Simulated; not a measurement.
# Al3Au: single points about a listed cell

How do energy, forces, pressure and gap of Al3Au change under further strains and shifts, swapped elements, distortions that keep the symmetry, other functionals? Each case is one self-consistent run.

Program: an electronic-structure code. Level of theory: DFT PBE, scalar-relativistic, plane waves, PAW. These are calculated values, not measurements.

**1. The structure to begin with**

Symmetry: I4/mmm, No. 139, tetragonal system. The conventional cell has a = 4.051 Å, b = 4.051 Å, c = 8.113 Å, α = 90.00°, β = 90.00°, γ = 90.00°. Al (site symmetry -4m2) has 8 Al at 2.86 to 2.87 Å and 4 Au at 2.87 Å as nearest neighbours. Al (site symmetry 4/mmm) has 4 Au at 2.86 Å and 8 Al at 2.87 Å as nearest neighbours. Around Au (site symmetry 4/mmm) lie 12 Al at 2.86 to 2.87 Å.

As a file:

```cif
data_structure
_symmetry_space_group_name_H-M 'P 1'
_symmetry_Int_Tables_number 1
_cell_length_a 4.9659
_cell_length_b 4.9659
_cell_length_c 4.9659
_cell_angle_alpha 131.860
_cell_angle_beta 131.860
_cell_angle_gamma 70.450
_cell_volume 66.56
loop_
_atom_site_label
_atom_site_type_symbol
_atom_site_fract_x
_atom_site_fract_y
_atom_site_fract_z
_atom_site_occupancy
Al1 Al 0.75000 0.25000 0.50000 1
Al2 Al 0.25000 0.75000 0.50000 1
Al3 Al 0.50000 0.50000 0.00000 1
Au1 Au 0.00000 0.00000 0.00000 1
```

The structure comes from the Materials Project (structure only).

**2. Functional and cell changed: PBEsol**

What differs from the listed cell: strain xx, yy, zz, yz, xz, xy = +4.8, +4.8, +4.8, +0.0, +0.0, +0.0 %.

Contents of input.yaml:

```yaml
crystal:
  lattice:
    - [-2.1217388508, 2.1217388508, 4.24969416]
    - [2.1217388508, -2.1217388508, 4.24969416]
    - [2.1217388508, 2.1217388508, -4.24969416]
  atoms:
    - { symbol: Al, position: [0.75, 0.25, 0.5] }
    - { symbol: Al, position: [0.25, 0.75, 0.5] }
    - { symbol: Al, position: [0.5, 0.5, 0.0] }
    - { symbol: Au, position: [0.0, 0.0, 0.0] }
basis:
  ecutwfc: 420
kpoints:
  mp_grid: { grid: [14, 14, 14] }
hamiltonian:
  xc: pbesol
scf:
  occupations: { method: gaussian, width: 0.1 }
output:
  forces: true
  stress: true
  eigenvalues: true
```

The log of the run, cut to the lines that bear on the results:

```text
Warning: RAYON_NUM_THREADS=1 ignored (pool sized by the plan → 1); use --threads N
[...]
Pseudopotentials: kind: paw
Pseudopotential: Al, paw, valence charge 3, recommended cutoff 420 eV (normal), Al.paw
Pseudopotential: Au, paw, valence charge 19, recommended cutoff 420 eV (normal), Au.paw
Functional definition: PBEsol
[...]
Crystal: 4 atoms, lattice volume = 76.525 Å³
Basis set: ecut = 420 eV, 1487 PW (Γ), exchange–correlation on 72×72×72 points (8 copies of the dense FFT grid, shifted against one another)
Bands: 18, of which v1, the nominal top of the filled ones, is band 14 counted from 1 (13 counted from 0)
Symmetry: 16 space group operations
Space group: I4/mmm (ITA 139), of the structure as read, at distance tolerance 4.2e-5 Å
k-points: 244 of 2744
[...]
SCF iter   1: F=—  HF=-14580.774475 eV  |F-HF|=—  |Δ(HF+E_count)|=         —  Δρ=2.01e-3  dr2=4.83e-3  ethr=1.77e-3  ⟨swp⟩=5.9  Hψ=22313  notcnv=0
[...]
SCF iter   6: F=-14580.774108 eV  HF=-14580.774108 eV  |F-HF|=1.31e-8  |Δ(HF+E_count)|=   7.23e-8  Δρ=3.80e-6  dr2=1.87e-8  ethr=3.57e-10  ⟨swp⟩=5.3  Hψ=17962  notcnv=0
[...]
SCF converged after 6 iterations
Free energy (F): -14580.774108 eV
[...]
E sigma→0 (E₀):  -14580.769729 eV
Entropy (-TS):   -0.008758 eV (-2.189 meV/atom)
Fermi energy:    9.477762 eV
[...]
--- Forces (eV/Å), atoms counted from 1 ---
  atom   1  Al     0.00000000    -0.00000000     0.00000000
  atom   2  Al    -0.00000000    -0.00000000    -0.00000000
  atom   3  Al     0.00000000     0.00000000     0.00000000
  atom   4  Au     0.00000000     0.00000000     0.00000000
[...]
--- Stress (GPa, compression-positive) ---
      -11.583330      -0.000000       0.000000
       -0.000000     -11.583330      -0.000000
        0.000000       0.000000     -11.618442
  P = ⅓ Tr σ = -11.5950 GPa (-115.950 kbar)
--- Band table (eV; the first three rows and the last of 244) ---
  k-point 0: bands = ["-96.6428", "-48.0110", "-48.0110", "-48.0098", "-0.6272", "4.2539", "4.2563", "4.4480", "4.4480", "4.8549", "7.3091", "9.5824", "9.6681", "9.7613", "9.7613", "10.2478", "10.2478", "10.6629"]
[...]
```

Wall time 38 s (1 thread of an Arm CPU, shared host); peak memory 0.53 GiB.

**3. Substitution of an element, cell strained: Au → Ir, first probe**

What differs from the listed cell: Ir takes all sites of Au, and lengths are scaled by 1.006 as a first guess of the size; strain xx, yy, zz, yz, xz, xy = +1.9, +1.9, +4.9, +0.0, +0.0, +0.0 %.

Contents of input.yaml:

```yaml
crystal:
  lattice:
    - [-2.075916402, 2.075916402, 4.280344659]
    - [2.075916402, -2.075916402, 4.280344659]
    - [2.075916402, 2.075916402, -4.280344659]
  atoms:
    - { symbol: Al, position: [0.75, 0.25, 0.5] }
    - { symbol: Al, position: [0.25, 0.75, 0.5] }
    - { symbol: Al, position: [0.5, 0.5, 0.0] }
    - { symbol: Ir, position: [0.0, 0.0, 0.0] }
basis:
  ecutwfc: 420
kpoints:
  mp_grid: { grid: [6, 6, 6] }
hamiltonian:
  xc: pbe
scf:
  occupations: { method: gaussian, width: 0.1 }
output:
  forces: true
  stress: true
  eigenvalues: true
```

The log of the run, cut to the lines that bear on the results:

```text
[...]
SCF converged after 6 iterations
Free energy (F): -13548.400721 eV
[...]
E sigma→0 (E₀):  -13548.395202 eV
Entropy (-TS):   -0.011038 eV (-2.760 meV/atom)
Fermi energy:    9.887092 eV
[...]
--- Forces (eV/Å), atoms counted from 1 ---
  atom   1  Al     0.00000000    -0.00000000     0.00000000
  atom   2  Al    -0.00000000     0.00000000     0.00000000
  atom   3  Al     0.00000000     0.00000000    -0.00000000
  atom   4  Ir     0.00000000     0.00000000    -0.00000000
[...]
--- Stress (GPa, compression-positive) ---
      -20.095310       0.000000      -0.000000
        0.000000     -20.095310       0.000000
       -0.000000       0.000000     -23.596884
  P = ⅓ Tr σ = -21.2625 GPa (-212.625 kbar)
--- Band table (eV; the first three rows and the last of 30) ---
  k-point 0: bands = ["-82.0124", "-38.9234", "-38.8550", "-38.8550", "-0.2939", "6.0114", "6.4618", "6.5658", "6.5658", "7.4754", "7.6397", "10.3330", "10.4961", "10.4961", "11.2386", "11.2662", "11.6508"]
[...]
```

It took 5.3 s on 1 thread of an Arm CPU, shared host; peak memory 0.34 GiB.

**4. One element swapped, cell strained: Au → Ir**

Changes to input.yaml since step 3:

```diff
@@ -13,3 +13,3 @@
 kpoints:
-  mp_grid: { grid: [6, 6, 6] }
+  mp_grid: { grid: [14, 14, 14] }
 hamiltonian:
@@ -22 +22,2 @@
   eigenvalues: true
+  populations: true
```

The log of the run, cut to the lines that bear on the results:

```text
Warning: RAYON_NUM_THREADS=1 ignored (pool sized by the plan → 1); use --threads N
[...]
[... 2 set-up lines as earlier in the session ...]
Pseudopotential: Ir, paw, valence charge 17, recommended cutoff 420 eV (normal), Ir.paw
Functional definition: PBE
[...]
Crystal: 4 atoms, lattice volume = 73.783 Å³
Basis set: ecut = 420 eV, 1427 PW (Γ), exchange–correlation on 72×72×72 points (8 copies of the dense FFT grid, shifted against one another)
Bands: 17, of which v1, the nominal top of the filled ones, is band 13 counted from 1 (12 counted from 0)
[... 2 set-up lines as earlier in the session ...]
k-points: 244 of 2744
[...]
SCF iter   1: F=—  HF=-13548.386457 eV  |F-HF|=—  |Δ(HF+E_count)|=         —  Δρ=5.79e-3  dr2=4.79e-2  ethr=1.77e-3  ⟨swp⟩=5.7  Hψ=21744  notcnv=0
[...]
E sigma→0 (E₀):  -13548.372728 eV
Entropy (-TS):   -0.013335 eV (-3.334 meV/atom)
Fermi energy:    9.876957 eV
[...]
--- Forces (eV/Å), atoms counted from 1 ---
  atom   1  Al     0.00000000     0.00000000     0.00000000
  atom   2  Al     0.00000000     0.00000000     0.00000000
  atom   3  Al     0.00000000     0.00000000     0.00000000
  atom   4  Ir     0.00000000     0.00000000     0.00000000
[...]
--- Stress (GPa, compression-positive) ---
      -19.977734       0.000000      -0.000000
        0.000000     -19.977734       0.000000
       -0.000000      -0.000000     -23.513961
  P = ⅓ Tr σ = -21.1565 GPa (-211.565 kbar)
--- Band table (eV; the first three rows and the last of 244) ---
  k-point 0: bands = ["-81.9944", "-38.9138", "-38.8343", "-38.8343", "-0.2948", "6.0158", "6.4748", "6.5705", "6.5705", "7.4739", "7.6552", "10.3296", "10.4987", "10.4987", "11.2409", "11.2618", "11.6520"]
[...]
--- Löwdin populations: 4 sites ---
  site symbol       q [e]
     0     Al      3.0047
     1     Al      3.0047
     2     Al      3.0395
     3     Ir     16.7460
  spilling = 0.007887 (of n_electrons = 26.000000)
```

It took 43 s on 1 thread of an Arm CPU, shared host; peak memory 0.51 GiB.

Site by site:

```
atom  Löwdin electrons
 Al1              3.00
 Al2              3.00
 Al3              3.04
 Ir4             16.75
```

The Löwdin counts miss 0.20 of the 26 electrons, which the atomic orbitals do not span, so they are no charges.

**5. One element swapped, cell strained: Au → W, first probe**

The change: W takes all sites of Au, and lengths are scaled by 1.031 as a first guess of the size; strain xx, yy, zz, yz, xz, xy = -1.7, -1.7, -1.7, +0.0, +0.0, +0.0 %.

Contents of input.yaml:

```yaml
crystal:
  lattice:
    - [-2.0525372647, 2.0525372647, 4.1110882349]
    - [2.0525372647, -2.0525372647, 4.1110882349]
    - [2.0525372647, 2.0525372647, -4.1110882349]
  atoms:
    - { symbol: Al, position: [0.75, 0.25, 0.5] }
    - { symbol: Al, position: [0.25, 0.75, 0.5] }
    - { symbol: Al, position: [0.5, 0.5, 0.0] }
    - { symbol: W, position: [0.0, 0.0, 0.0] }
basis:
  ecutwfc: 420
kpoints:
  mp_grid: { grid: [6, 6, 6] }
hamiltonian:
  xc: pbe
scf:
  occupations: { method: gaussian, width: 0.1 }
output:
  forces: true
  stress: true
  eigenvalues: true
```

The log of the run, cut to the lines that bear on the results:

```text
[...]
SCF converged after 6 iterations
Free energy (F): -11997.205358 eV
[...]
E sigma→0 (E₀):  -11997.195118 eV
Entropy (-TS):   -0.020479 eV (-5.120 meV/atom)
Fermi energy:    10.696825 eV
[...]
--- Forces (eV/Å), atoms counted from 1 ---
  atom   1  Al     0.00000000     0.00000000     0.00000000
  atom   2  Al     0.00000000     0.00000000     0.00000000
  atom   3  Al     0.00000000     0.00000000    -0.00000000
  atom   4  W      0.00000000     0.00000000    -0.00000000
[...]
--- Stress (GPa, compression-positive) ---
      -17.520580       0.000000       0.000000
        0.000000     -17.520580       0.000000
        0.000000       0.000000      -7.027269
  P = ⅓ Tr σ = -14.0228 GPa (-140.228 kbar)
--- Band table (eV; the first three rows and the last of 30) ---
  k-point 0: bands = ["-63.3184", "-27.5998", "-27.5998", "-27.4155", "0.2053", "7.4362", "7.7148", "7.9683", "7.9683", "8.4881", "9.9272", "11.2928", "11.2928", "11.3830", "12.3443", "14.2261"]
[...]
```

Run time: 5.9 s. Hardware: 1 thread of an Arm CPU, shared host; peak memory 0.34 GiB.

**6. One element swapped, cell strained: Au → W**

Changes to input.yaml since step 5:

```diff
@@ -13,3 +13,3 @@
 kpoints:
-  mp_grid: { grid: [6, 6, 6] }
+  mp_grid: { grid: [14, 14, 14] }
 hamiltonian:
```

The log of the run, cut to the lines that bear on the results:

```text
Warning: RAYON_NUM_THREADS=1 ignored (pool sized by the plan → 1); use --threads N
[...]
[... 2 set-up lines as earlier in the session ...]
Pseudopotential: W, paw, valence charge 14, recommended cutoff 420 eV (normal), W.paw
[... 1 set-up line as earlier in the session ...]
[...]
Crystal: 4 atoms, lattice volume = 69.279 Å³
Basis set: ecut = 420 eV, 1329 PW (Γ), exchange–correlation on 72×72×72 points (8 copies of the dense FFT grid, shifted against one another)
Bands: 16, of which v1, the nominal top of the filled ones, is band 12 counted from 1 (11 counted from 0)
[... 1 set-up line as earlier in the session ...]
Space group: I4/mmm (ITA 139), of the structure as read, at distance tolerance 4.1e-5 Å
k-points: 244 of 2744
[...]
SCF iter   1: F=—  HF=-11997.210330 eV  |F-HF|=—  |Δ(HF+E_count)|=         —  Δρ=7.38e-3  dr2=4.44e-2  ethr=1.77e-3  ⟨swp⟩=5.5  Hψ=22244  notcnv=0
[...]
SCF converged after 6 iterations
Free energy (F): -11997.200238 eV
[...]
E sigma→0 (E₀):  -11997.191178 eV
Entropy (-TS):   -0.018121 eV (-4.530 meV/atom)
Fermi energy:    10.702039 eV
[...]
--- Forces (eV/Å), atoms counted from 1 ---
  atom   1  Al     0.00000000     0.00000000     0.00000000
  atom   2  Al     0.00000000     0.00000000     0.00000000
  atom   3  Al     0.00000000     0.00000000     0.00000000
  atom   4  W      0.00000000     0.00000000    -0.00000000
[...]
--- Stress (GPa, compression-positive) ---
      -17.411568       0.000000       0.000000
        0.000000     -17.411568       0.000000
       -0.000000       0.000000      -6.994889
  P = ⅓ Tr σ = -13.9393 GPa (-139.393 kbar)
--- Band table (eV; the first three rows and the last of 244) ---
  k-point 0: bands = ["-63.3097", "-27.5902", "-27.5902", "-27.4079", "0.2042", "7.4381", "7.7237", "7.9678", "7.9678", "8.4863", "9.9361", "11.2953", "11.2953", "11.3808", "12.3380", "14.2257"]
[...]
```

It took 40 s on 1 thread of an Arm CPU, shared host; peak memory 0.5 GiB.

**7. A distortion that keeps the symmetry**

Against the listed cell: strain xx, yy, zz, yz, xz, xy = -0.9, -0.9, +2.1, +0.0, +0.0, +0.0 %.

Contents of input.yaml:

```yaml
crystal:
  lattice:
    - [-2.0075708296, 2.0075708296, 4.142721618]
    - [2.0075708296, -2.0075708296, 4.142721618]
    - [2.0075708296, 2.0075708296, -4.142721618]
  atoms:
    - { symbol: Al, position: [0.75, 0.25, 0.5] }
    - { symbol: Al, position: [0.25, 0.75, 0.5] }
    - { symbol: Al, position: [0.5, 0.5, 0.0] }
    - { symbol: Au, position: [0.0, 0.0, 0.0] }
basis:
  ecutwfc: 420
kpoints:
  mp_grid: { grid: [14, 14, 14] }
hamiltonian:
  xc: pbe
scf:
  occupations: { method: gaussian, width: 0.1 }
output:
  forces: true
  stress: true
  eigenvalues: true
```

The log of the run, cut to the lines that bear on the results:

```text
Warning: RAYON_NUM_THREADS=1 ignored (pool sized by the plan → 1); use --threads N
[...]
[... 4 set-up lines as earlier in the session ...]
[...]
Crystal: 4 atoms, lattice volume = 66.786 Å³
Basis set: ecut = 420 eV, 1329 PW (Γ), exchange–correlation on 72×72×72 points (8 copies of the dense FFT grid, shifted against one another)
Bands: 18, of which v1, the nominal top of the filled ones, is band 14 counted from 1 (13 counted from 0)
[... 2 set-up lines as earlier in the session ...]
k-points: 244 of 2744
[...]
SCF iter   1: F=—  HF=-14762.299738 eV  |F-HF|=—  |Δ(HF+E_count)|=         —  Δρ=2.57e-3  dr2=4.89e-3  ethr=1.77e-3  ⟨swp⟩=6.0  Hψ=22824  notcnv=0
[...]
SCF converged after 6 iterations
Free energy (F): -14762.299658 eV
[...]
E sigma→0 (E₀):  -14762.296018 eV
Entropy (-TS):   -0.007280 eV (-1.820 meV/atom)
Fermi energy:    11.549966 eV
[...]
--- Forces (eV/Å), atoms counted from 1 ---
  atom   1  Al    -0.00000000    -0.00000000     0.00000000
  atom   2  Al     0.00000000     0.00000000     0.00000000
  atom   3  Al    -0.00000000     0.00000000     0.00000000
  atom   4  Au    -0.00000000     0.00000000    -0.00000000
[...]
--- Stress (GPa, compression-positive) ---
        1.246802      -0.000000       0.000000
       -0.000000       1.246802       0.000000
        0.000000       0.000000      -2.102961
  P = ⅓ Tr σ = 0.1302 GPa (1.302 kbar)
--- Band table (eV; the first three rows and the last of 244) ---
  k-point 0: bands = ["-95.0904", "-46.5084", "-46.5059", "-46.5059", "0.3596", "5.4992", "5.5262", "5.8405", "5.8405", "6.2878", "8.6846", "11.5309", "11.6727", "11.6727", "12.3490", "12.3490", "12.3867", "12.4949"]
[...]
```

Run time: 29 s. Hardware: 1 thread of an Arm CPU, shared host; peak memory 0.5 GiB.

**8. A change within a subgroup**

Against the listed cell: strain xx, yy, zz, yz, xz, xy = -1.4, -1.4, -4.4, +0.0, +0.0, +0.0 %; atoms moved by 0.15 Å root mean square, at most 0.25 Å.

Contents of input.yaml:

```yaml
crystal:
  lattice:
    - [-1.9976872046, 1.9976872046, 3.87952941]
    - [1.9976872046, -1.9976872046, 3.87952941]
    - [1.9976872046, 1.9976872046, -3.87952941]
  atoms:
    - { symbol: Al, position: [0.7445187947, 0.2445187947, 0.5] }
    - { symbol: Al, position: [0.2445187947, 0.7445187947, 0.5] }
    - { symbol: Al, position: [0.5304522656, 0.5304522656, 0.0] }
    - { symbol: Au, position: [-0.0194898551, -0.0194898551, 0.0] }
basis:
  ecutwfc: 420
kpoints:
  mp_grid: { grid: [14, 14, 14] }
hamiltonian:
  xc: pbe
scf:
  occupations: { method: gaussian, width: 0.1 }
output:
  forces: true
  stress: true
  eigenvalues: true
```

The log of the run, cut to the lines that bear on the results:

```text
Warning: RAYON_NUM_THREADS=1 ignored (pool sized by the plan → 1); use --threads N
[...]
[... 4 set-up lines as earlier in the session ...]
[...]
Crystal: 4 atoms, lattice volume = 61.929 Å³
Basis set: ecut = 420 eV, 1217 PW (Γ), exchange–correlation on 72×72×72 points (8 copies of the dense FFT grid, shifted against one another)
Bands: 18, of which v1, the nominal top of the filled ones, is band 14 counted from 1 (13 counted from 0)
Symmetry: 8 space group operations
Space group: I4mm (ITA 107), of the structure as read, at distance tolerance 4.0e-5 Å
k-points: 244 of 2744 (time reversal used)
[...]
SCF converged after 6 iterations
Free energy (F): -14761.870483 eV
[...]
E sigma→0 (E₀):  -14761.866269 eV
Entropy (-TS):   -0.008428 eV (-2.107 meV/atom)
Fermi energy:    12.704938 eV
[...]
--- Forces (eV/Å), atoms counted from 1 ---
  atom   1  Al     0.00000000     0.00000000     0.69234643
  atom   2  Al    -0.00000000    -0.00000000     0.69234643
  atom   3  Al    -0.00000000     0.00000000    -1.93498441
  atom   4  Au     0.00000000     0.00000000     0.55031034
[...]
--- Stress (GPa, compression-positive) ---
        9.611109       0.000000      -0.000000
        0.000000       9.611109      -0.000000
       -0.000000       0.000000      13.850169
  P = ⅓ Tr σ = 11.0241 GPa (110.241 kbar)
--- Band table (eV; the first three rows and the last of 244) ---
  k-point 0: bands = ["-94.2207", "-45.6426", "-45.6406", "-45.6406", "0.8821", "6.2460", "6.4025", "6.4590", "6.4590", "7.1423", "10.3151", "12.5819", "12.5819", "12.9539", "13.4378", "13.6036", "13.6036", "13.9269"]
[...]
```

Run time: 48 s. Hardware: 1 thread of an Arm CPU, shared host; peak memory 0.54 GiB.

Sizes of the forces (eV/Å): Al1 0.69, Al2 0.69, Al3 1.93, Au4 0.55.

**9. A change within the space group**

The change: strain xx, yy, zz, yz, xz, xy = -0.3, -0.3, +2.7, +0.0, +0.0, +0.0 %.

Contents of input.yaml:

```yaml
crystal:
  lattice:
    - [-2.0193987743, 2.0193987743, 4.166412162]
    - [2.0193987743, -2.0193987743, 4.166412162]
    - [2.0193987743, 2.0193987743, -4.166412162]
  atoms:
    - { symbol: Al, position: [0.75, 0.25, 0.5] }
    - { symbol: Al, position: [0.25, 0.75, 0.5] }
    - { symbol: Al, position: [0.5, 0.5, 0.0] }
    - { symbol: Au, position: [0.0, 0.0, 0.0] }
basis:
  ecutwfc: 420
kpoints:
  mp_grid: { grid: [14, 14, 14] }
hamiltonian:
  xc: pbe
scf:
  occupations: { method: gaussian, width: 0.1 }
output:
  forces: true
  stress: true
  eigenvalues: true
```

The log of the run, cut to the lines that bear on the results:

```text
Warning: RAYON_NUM_THREADS=1 ignored (pool sized by the plan → 1); use --threads N
[...]
[... 4 set-up lines as earlier in the session ...]
[...]
Crystal: 4 atoms, lattice volume = 67.962 Å³
Basis set: ecut = 420 eV, 1361 PW (Γ), exchange–correlation on 72×72×72 points (8 copies of the dense FFT grid, shifted against one another)
Bands: 18, of which v1, the nominal top of the filled ones, is band 14 counted from 1 (13 counted from 0)
[... 2 set-up lines as earlier in the session ...]
k-points: 244 of 2744
[...]
SCF iter   1: F=—  HF=-14762.294791 eV  |F-HF|=—  |Δ(HF+E_count)|=         —  Δρ=2.54e-3  dr2=4.86e-3  ethr=1.77e-3  ⟨swp⟩=6.0  Hψ=22802  notcnv=0
[...]
SCF converged after 6 iterations
Free energy (F): -14762.294842 eV
[...]
E sigma→0 (E₀):  -14762.291213 eV
Entropy (-TS):   -0.007258 eV (-1.814 meV/atom)
Fermi energy:    11.284211 eV
[...]
--- Forces (eV/Å), atoms counted from 1 ---
  atom   1  Al     0.00000000     0.00000000     0.00000000
  atom   2  Al    -0.00000000     0.00000000    -0.00000000
  atom   3  Al     0.00000000     0.00000000     0.00000000
  atom   4  Au     0.00000000     0.00000000    -0.00000000
[...]
--- Stress (GPa, compression-positive) ---
       -0.432288      -0.000000       0.000000
       -0.000000      -0.432288      -0.000000
        0.000000       0.000000      -3.508544
  P = ⅓ Tr σ = -1.4577 GPa (-14.577 kbar)
--- Band table (eV; the first three rows and the last of 244) ---
  k-point 0: bands = ["-95.2803", "-46.6975", "-46.6956", "-46.6956", "0.2380", "5.3365", "5.3705", "5.6719", "5.6719", "6.1081", "8.4797", "11.2382", "11.4364", "11.4364", "12.0490", "12.0713", "12.0713", "12.2722"]
[...]
```

Wall time 31 s (1 thread of an Arm CPU, shared host); peak memory 0.5 GiB.

**10. Results**

| step | case | energy (meV/atom) | pressure (GPa) | largest force (eV/Å) | gap on the mesh (eV) |
| --- | --- | --- | --- | --- | --- |
| 2 | functional and cell changed: PBEsol | n/a | -11.6 | 0.00 | 0.00 |
| 4 | one element swapped, cell strained: Au → Ir | n/a | -21.2 | 0.00 | 0.00 |
| 6 | one element swapped, cell strained: Au → W | n/a | -13.9 | 0.00 | 0.00 |
| 7 | a distortion that keeps the symmetry | +0.0 | 0.1 | 0.00 | 0.00 |
| 8 | a change within a subgroup | +107.4 | 11.0 | 1.93 | 0.00 |
| 9 | a change within the space group | +1.2 | -1.5 | 0.00 | 0.00 |

Energies are counted from step 7, with the smearing taken to zero. Other atoms or functionals have another zero of energy (n/a). A gap of 0.00 means none on the mesh at this level.

Among the distorted cells of the listed formula and level the largest force, 1.93 eV/Å, acts on Al3 in step 8. The distorted cells of the listed formula and level show no gap on the mesh. Spin-orbit coupling is left out for Au, Ir, W.
